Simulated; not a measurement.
# ClH6N3Si: molecular dynamics, part 2 of 2

The plan is to follow the molecule's vibrations and see whether its bonds hold. The start is relaxed first. Runs: 100 steps of 0.5 fs under a Langevin thermostat, set from 700 K to 10 K by a schedule; 100 steps of 0.5 fs under a Nosé-Hoover thermostat at 1000 K; 40 steps of 2.5 fs at constant energy, with velocities drawn for 300 K. SMILES of the start: N[Si](N)(N)Cl.

RKS B3LYP-D4/6-31G. The steps go on from the part before.

**8. The output, continued: dynamics from the start**

The log, continued, cut to the lines that bear on the results:

```text
md step    50: t =    25.00 fs  T =   540.5 K  F+E_penalty+E_count = -24968.80345097 eV  E_kin = 0.628810 eV  conserved = -24968.18956263 eV  (26 SCF iters, 3 dispersion substeps)
[...]
md step    62: t =    31.00 fs  T =   336.6 K  F+E_penalty+E_count = -24968.55195054 eV  E_kin = 0.391621 eV  conserved = -24968.18317671 eV  (26 SCF iters, 3 dispersion substeps)
[...]
md step    74: t =    37.00 fs  T =   495.6 K  F+E_penalty+E_count = -24968.73480175 eV  E_kin = 0.576566 eV  conserved = -24968.19054796 eV  (26 SCF iters, 3 dispersion substeps)
[...]
md step    86: t =    43.00 fs  T =   610.5 K  F+E_penalty+E_count = -24968.85740701 eV  E_kin = 0.710182 eV  conserved = -24968.19177765 eV  (26 SCF iters, 3 dispersion substeps)
[...]
Atom 1 at    -0.179482    -0.057033     1.660367 Å, force    -1.118321    -0.072434     2.083661 eV/Å
Atom 2 at    -0.909810    -0.667390     2.093657 Å, force     1.192928     0.844372    -0.289005 eV/Å
Atom 3 at     0.091765     0.750969     2.242558 Å, force    -0.272479    -0.808011    -0.637259 eV/Å
Atom 4 at     1.562186     0.086250    -0.698677 Å, force     3.190809     0.044319    -2.095149 eV/Å
Atom 5 at     2.271765    -0.704972    -0.496540 Å, force    -1.236217     2.158959    -0.846353 eV/Å
Atom 6 at     1.827637     0.897625    -1.421150 Å, force    -0.696828    -2.806507     2.516146 eV/Å
Atom 7 at    -0.755909     1.827669    -0.747836 Å, force    -0.582121     0.035810    -0.346189 eV/Å
Atom 8 at    -0.645456    -1.738602    -0.369411 Å, force    -0.021685     0.273853    -1.662253 eV/Å
Atom 9 at    -1.382421    -2.179695     0.148852 Å, force    -0.181600    -0.027699     0.386578 eV/Å
Atom 10 at    -0.597195    -2.098007    -1.329178 Å, force     0.109099     0.118636     0.580022 eV/Å
Dipole moment:     0.110286    -0.722656     0.132990 e Å
```

It took 6.9 min on 1 thread of Arm Neoverse V1, shared host; peak memory 0.15 GiB.

**9. Frames and traces**

One step in 4; energies are changes from step 0:

```
time (fs)  T (K)  potential energy change (meV/atom)  conserved energy change (meV/atom)
      0.0   1000                                 0.0                                0.00
      2.0    649                                38.1                                0.93
      4.0    666                                36.1                                0.74
      6.0    712                                30.7                                0.12
      8.0    530                                50.6                                0.76
     10.0    672                                35.3                                0.44
     12.0    372                                67.7                                0.98
     14.0    605                                42.6                                0.42
     16.0    441                                60.5                                0.86
     18.0    652                                37.5                                0.10
     20.0    527                                51.6                                0.74
     22.0    420                                63.3                                0.89
     24.0    661                                37.2                                0.20
     26.0    354                                71.0                                1.23
     28.0    619                                42.1                                0.18
     30.0    396                                66.7                                0.84
     32.0    419                                64.5                                0.79
     34.0    562                                49.0                                0.14
     36.0    312                                76.6                                1.02
     38.0    541                                52.1                                0.36
     40.0    322                                76.1                                0.93
     42.0    515                                55.6                                0.58
     44.0    476                                60.3                                0.58
     46.0    508                                57.2                                0.42
     48.0    549                                53.5                                0.59
     50.0    431                                66.8                                0.94
```

time (fs), T (K) and a bar:
```
      0.0       1000 ##############################
      2.0        649 ##############
      4.5        740 ##################
      6.5        578 ###########
      8.5        658 ##############
     11.0        471 ######
     13.0        447 #####
     15.0        632 #############
     17.5        538 #########
     19.5        615 ############
     21.5        390 ##
     24.0        661 ##############
     26.0        354 
     28.5        603 ############
     30.5        349 
     32.5        493 #######
     35.0        355 
     37.0        496 #######
     39.0        424 ###
     41.5        430 ####
     43.5        569 ##########
     45.5        421 ###
     48.0        549 #########
     50.0        431 ####
```

**10. Positions and forces**

Extended XYZ, with forces in eV/Å:

```xyz
11
time_fs=6.0 T=712 dE=0.3372
Si    0.075   -0.141    0.034   -0.417    0.859   -1.719
N    -0.047   -0.065    1.723   -1.245   -0.881   -0.584
H    -0.940   -0.289    2.129    0.192    0.208    0.695
H     0.750    0.122    2.252    0.967    0.445    1.415
N     1.703    0.045   -0.570   -1.704   -2.778    1.440
H     2.262   -0.793   -0.513    0.571    0.324   -0.381
H     2.059    0.883   -0.869    1.237    2.091   -0.948
Cl   -0.865    1.763   -0.826    0.168   -0.606    0.105
N    -0.826   -1.530   -0.525    0.105   -0.096   -1.348
H    -1.030   -2.355    0.010   -0.030    0.002    0.519
H    -1.039   -1.683   -1.522    0.157    0.431    0.805
11
time_fs=12.5 T=390 dE=0.7235
Si    0.074   -0.171    0.025   -0.847    1.094   -1.625
N    -0.079   -0.035    1.697    0.351   -0.844    3.288
H    -0.910   -0.390    2.183    0.365    0.425   -0.400
H     0.678    0.177    2.379   -0.861    0.054   -1.182
N     1.671    0.039   -0.594    3.319    2.169   -1.281
H     2.421   -0.663   -0.396   -0.976    0.846   -0.406
H     2.106    0.990   -1.055   -1.909   -3.338    1.668
Cl   -0.853    1.802   -0.814    0.238   -0.963    0.082
N    -0.820   -1.597   -0.503    0.760    0.452    0.393
H    -0.948   -2.426    0.068   -0.107    0.352   -0.089
H    -0.892   -1.737   -1.491   -0.333   -0.247   -0.450
11
time_fs=19.0 T=685 dE=0.3781
Si    0.062   -0.186   -0.005   -0.533    0.935    0.418
N    -0.111   -0.032    1.725    1.176   -0.265    0.775
H    -0.908   -0.402    2.209   -0.381   -0.005    0.061
H     0.594    0.362    2.375   -0.728   -0.239   -1.042
N     1.673    0.035   -0.617   -0.358    2.240   -1.133
H     2.475   -0.479   -0.366    0.796   -0.900    0.293
H     1.895    0.903   -1.160   -0.395   -1.257    0.780
Cl   -0.837    1.830   -0.800    0.239   -1.071   -0.019
N    -0.794   -1.648   -0.486    0.648    0.626    0.641
H    -0.917   -2.429    0.151   -0.164    0.301   -0.240
H    -0.855   -1.845   -1.462   -0.301   -0.366   -0.534
11
time_fs=25.0 T=541 dE=0.5533
Si    0.044   -0.189   -0.029   -0.057    0.472    1.498
N    -0.132   -0.046    1.760   -0.355   -1.503   -2.923
H    -0.965   -0.370    2.208   -0.191    0.091    0.418
H     0.480    0.552    2.226    0.833    1.041    1.155
N     1.675    0.044   -0.642   -1.282   -2.618    2.439
H     2.506   -0.436   -0.337   -0.126    0.000   -0.205
H     1.728    0.800   -1.205    1.065    3.017   -2.341
Cl   -0.820    1.845   -0.788    0.153   -0.994   -0.091
N    -0.753   -1.679   -0.472   -0.070   -0.129   -1.086
H    -0.954   -2.389    0.209   -0.173    0.017    0.369
H    -0.905   -2.019   -1.433    0.205    0.606    0.766
11
time_fs=31.0 T=337 dE=0.8048
Si    0.026   -0.184   -0.036    0.345    0.308    0.916
N    -0.144   -0.075    1.753   -0.030    1.100    0.122
H    -1.016   -0.285    2.279    0.866    0.002   -0.799
H     0.325    0.766    2.168   -0.464   -1.203   -0.448
N     1.654    0.050   -0.654    1.274    2.412   -2.183
H     2.545   -0.422   -0.350   -1.638    0.679   -0.589
H     1.769    0.883   -1.432   -0.109   -2.951    2.884
Cl   -0.802    1.851   -0.777   -0.048   -0.811   -0.110
N    -0.713   -1.710   -0.463   -0.282    0.260    0.649
H    -1.031   -2.285    0.310   -0.076    0.048   -0.161
H    -0.930   -2.087   -1.367    0.162    0.155   -0.282
11
time_fs=37.5 T=546 dE=0.5639
Si    0.011   -0.175   -0.033    0.827    0.265   -0.357
N    -0.151   -0.091    1.727    0.405    1.845    0.009
H    -1.007   -0.288    2.218   -0.418   -0.714   -0.044
H     0.147    0.841    2.078    0.266   -0.893   -0.145
N     1.623    0.078   -0.681   -1.164    0.861   -0.551
H     2.405   -0.427   -0.401    1.352   -1.473    0.843
H     1.893    0.731   -1.405   -0.658    0.274    0.181
Cl   -0.783    1.849   -0.765   -0.283   -0.588   -0.097
N    -0.676   -1.737   -0.440   -0.329    1.032    1.660
H    -1.153   -2.163    0.359    0.075   -0.220   -0.694
H    -0.889   -2.087   -1.340   -0.073   -0.391   -0.804
11
time_fs=44.0 T=476 dE=0.6634
Si    0.007   -0.163   -0.032    0.658    0.332   -0.529
N    -0.163   -0.077    1.697   -0.130   -0.864   -1.369
H    -0.993   -0.482    2.077   -0.271   -0.143    0.757
H     0.122    0.790    2.049    0.353    1.330    1.328
N     1.595    0.100   -0.702   -1.645   -4.224    4.028
H     2.267   -0.580   -0.382    0.509    0.106   -0.369
H     1.833    0.713   -1.352    1.320    3.408   -3.353
Cl   -0.766    1.839   -0.755   -0.500   -0.261   -0.202
N    -0.650   -1.742   -0.400   -0.836    0.101   -0.669
H    -1.301   -2.162    0.257    0.175   -0.028   -0.001
H    -0.794   -2.106   -1.343    0.367    0.242    0.380
11
time_fs=50.0 T=431 dE=0.7349
Si    0.010   -0.147   -0.038   -0.384    0.239    0.310
N    -0.179   -0.057    1.660   -1.118   -0.072    2.084
H    -0.910   -0.667    2.094    1.193    0.844   -0.289
H     0.092    0.751    2.243   -0.273   -0.808   -0.637
N     1.562    0.086   -0.699    3.191    0.044   -2.095
H     2.272   -0.705   -0.496   -1.236    2.159   -0.846
H     1.828    0.898   -1.421   -0.697   -2.807    2.516
Cl   -0.756    1.828   -0.748   -0.582    0.036   -0.346
N    -0.645   -1.739   -0.369   -0.022    0.274   -1.662
H    -1.382   -2.180    0.149   -0.182   -0.028    0.387
H    -0.597   -2.098   -1.329    0.109    0.119    0.580
```

On run 2: Against a set 1000 K the second half averages 465 K with a spread of 94 K; 60 meV/atom has gone into potential energy, and a thermostat that acts over some 100 fs has not made it up in 50 fs. The conserved energy strays from its start by at most 1.32 meV/atom, 2.4 % of the mean kinetic energy, fair for a step of 0.5 fs. The bonds all hold.

**11. Run 3**

40 steps of 2.5 fs at constant energy, with velocities drawn for 300 K, from the relaxed start.

The input, input.yaml:

```yaml
crystal:
  periodic: [false, false, false]
  atoms:
    - { symbol: Si, position_ang: [0.070404, -0.101946, 0.021706] }
    - { symbol: "N", position_ang: [-0.023092, -0.1071, 1.759017] }
    - { symbol: H, position_ang: [-0.895261, -0.128546, 2.265834] }
    - { symbol: H, position_ang: [0.784764, 0.135618, 2.311974] }
    - { symbol: "N", position_ang: [1.716938, 0.024113, -0.530827] }
    - { symbol: H, position_ang: [2.272822, -0.79453, -0.725092] }
    - { symbol: H, position_ang: [2.132436, 0.900191, -0.807326] }
    - { symbol: Cl, position_ang: [-0.875391, 1.721186, -0.836725] }
    - { symbol: "N", position_ang: [-0.825587, -1.472791, -0.557606] }
    - { symbol: H, position_ang: [-1.101099, -2.216684, 0.06478] }
    - { symbol: H, position_ang: [-1.183134, -1.54231, -1.497633] }
basis:
  gaussian: { orbitals: "6-31G" }
hamiltonian:
  xc: b3lyp
  dispersion: d4
md:
  timestep: 2.5
  n_steps: 40
  ensemble: nve
  temperature: 300.0
  initial_velocities: maxwell_boltzmann
  seed: 960462
```

Command:

```sh
$ dft run input.yaml --threads 1 --pin off --max-ram 2048MiB --backend cpu --events-out ev --progress --plain --runs-dir out
```

What it wrote, cut to the lines that bear on the results:

```text
Warning: RAYON_NUM_THREADS=1 ignored (pool sized by the plan → 1); use --threads N
[...]
[... 1 set-up line as earlier in the session ...]
[...]
924 factors; integrals over basis functions are off by at most 1.6e-4 eV
[...]
mean field -24968.91766108 eV, -917.5907995045 hartree, gradient 7.4e-5 eV, S^2 0.000000; 0 other end points of the search recorded, 0 dependent functions left out
[...]
reference -24968.91791192 eV, -917.5908087225 hartree; 29, 29 occupied and 36, 36 virtual orbitals, 924 factors
md step     0: t =     0.00 fs  T =   300.0 K  F+E_penalty+E_count = -24969.35672902 eV  E_kin = 0.349002 eV  conserved = -24969.00772702 eV  (23 SCF iters)
[...]
md step    10: t =    25.00 fs  T = 107013.8 K  F+E_penalty+E_count = -24956.81615897 eV  E_kin = 124.493424 eV  conserved = -24832.32273478 eV  (45 SCF iters, 63 dispersion substeps)
[...]
Atom 1 at    -4.490546    -5.678510    -1.254917 Å, force     0.163908     0.128499    -0.082538 eV/Å
Atom 2 at    -8.939273    22.283297    -1.108223 Å, force     0.000524    -0.002056    -0.000046 eV/Å
Atom 3 at    83.391830    57.578106    63.013371 Å, force    -0.000046    -0.000054    -0.000008 eV/Å
Atom 4 at     1.341555     0.166494    -0.163176 Å, force    -2.278020    -0.131017    -2.371249 eV/Å
Atom 5 at     2.054167    -0.506251     0.100801 Å, force    -0.343264     0.113697    -0.179825 eV/Å
Atom 6 at     1.271325     1.090873     0.262591 Å, force     0.217583    -0.431899     0.214313 eV/Å
Atom 7 at    -0.757915     2.415930    -0.597220 Å, force     0.239974    -1.207838    -0.579913 eV/Å
Atom 8 at    -0.617302    -0.038516    -2.967194 Å, force    -1.755902    -0.961606    -3.981972 eV/Å
Atom 9 at   -10.893100   -53.942019    46.282121 Å, force     0.000045     0.000054    -0.000011 eV/Å
Atom 10 at    -1.618407    -3.457957    -2.713729 Å, force     0.031761     0.322895     0.094715 eV/Å
Dipole moment:     2.355615     0.039799     3.538930 e Å
```

Run time: 9.2 min. Hardware: 1 thread of Arm Neoverse V1, shared host; peak memory 0.19 GiB.

**12. The trajectory**

One step in 3; energies are changes from step 0:

```
time (fs)   T (K)  potential energy change (meV/atom)  total energy change (meV/atom)
      0.0     300                                 0.0                            0.00
      7.5     243                                15.0                            8.98
     15.0     316                               152.8                          154.42
     22.5  105391                              1022.8                        12137.11
     30.0  150220                              1767.8                        17623.02
     37.5  153464                              1832.1                        18030.52
     45.0  156044                              2646.5                        19117.65
     52.5  156697                              2582.2                        19122.42
     60.0  154704                              2730.2                        19059.59
     67.5  155954                              2587.0                        19048.68
     75.0  154906                              2773.0                        19123.92
     82.5  155812                              2683.3                        19129.95
     90.0  155728                              2539.5                        18977.31
     97.5  165934                              3068.0                        20585.11
    100.0  210908                              2978.1                        25251.69
```

time (fs), T (K) and a bar:
```
      0.0        300 
      5.0        182 
      7.5        243 
     12.5        495 
     17.5       1173 
     22.5     105391 ###############
     25.0     107014 ###############
     30.0     150220 #####################
     35.0     151999 ######################
     40.0     161272 #######################
     42.5     157287 ######################
     47.5     155673 ######################
     52.5     156697 ######################
     57.5     155108 ######################
     60.0     154704 ######################
     65.0     154731 ######################
     70.0     156538 ######################
     75.0     154906 ######################
     77.5     154447 ######################
     82.5     155812 ######################
     87.5     155963 ######################
     92.5     154707 ######################
     95.0     154967 ######################
    100.0     210908 ##############################
```

Bonds that form or break, judged by distance (formed within 1.15 times the sum of covalent radii and held on average over 10 fs, broken when stretched by half; pairs already stretched at the start don't count as bonds):

```
time (fs)    bond   event
     22.5   N2–H4  breaks
     27.5   N2–H3  breaks
     30.0  N9–H10  breaks
     42.5  N9–H11  breaks
     45.0  Si1–N2  breaks
     85.0  N9–H11   forms
    100.0  N9–H11  breaks
```

Reading of run 3. The temperature runs away to 210908 K: the integration has become unstable, and nothing after that is physical.

**13. Outcome**

The summary covers parts 1 to 2.

```
                                     quantity                                      value
                      relaxation of the start                    7 moves, 0.770 eV lower
                                run 1: length                        100 steps of 0.5 fs
      run 1: temperature, first and last step                              636 and 320 K
              run 1: temperature, second half              mean 377 K, from 253 to 500 K
         run 1: potential energy, second half    +38 meV/atom from this run's first step
                run 1: bonds formed or broken                                          0
                                run 2: length                        100 steps of 0.5 fs
      run 2: temperature, first and last step                             1000 and 431 K
              run 2: temperature, second half              mean 465 K, from 288 to 619 K
         run 2: potential energy, second half    +60 meV/atom from this run's first step
run 2: largest change of the conserved energy                              1.32 meV/atom
                run 2: bonds formed or broken                                          0
                                run 3: length                         40 steps of 2.5 fs
      run 3: temperature, first and last step                           300 and 210908 K
              run 3: temperature, second half     mean 158563 K, from 154262 to 210908 K
         run 3: potential energy, second half  +2682 meV/atom from this run's first step
    run 3: largest change of the total energy                          25251.69 meV/atom
                run 3: bonds formed or broken                                          7
```

Mean temperatures of the second halves: 377 K, 465 K, none that means anything (unstable run). Bonds changed in run 3 (an artefact of the unstable or too long step). A run of 100 fs with 11 atoms shows the motion but fixes no equilibrium value. The nuclei move classically, without zero-point motion, which matters most for hydrogen. In so small a basis the energies are only a sketch.
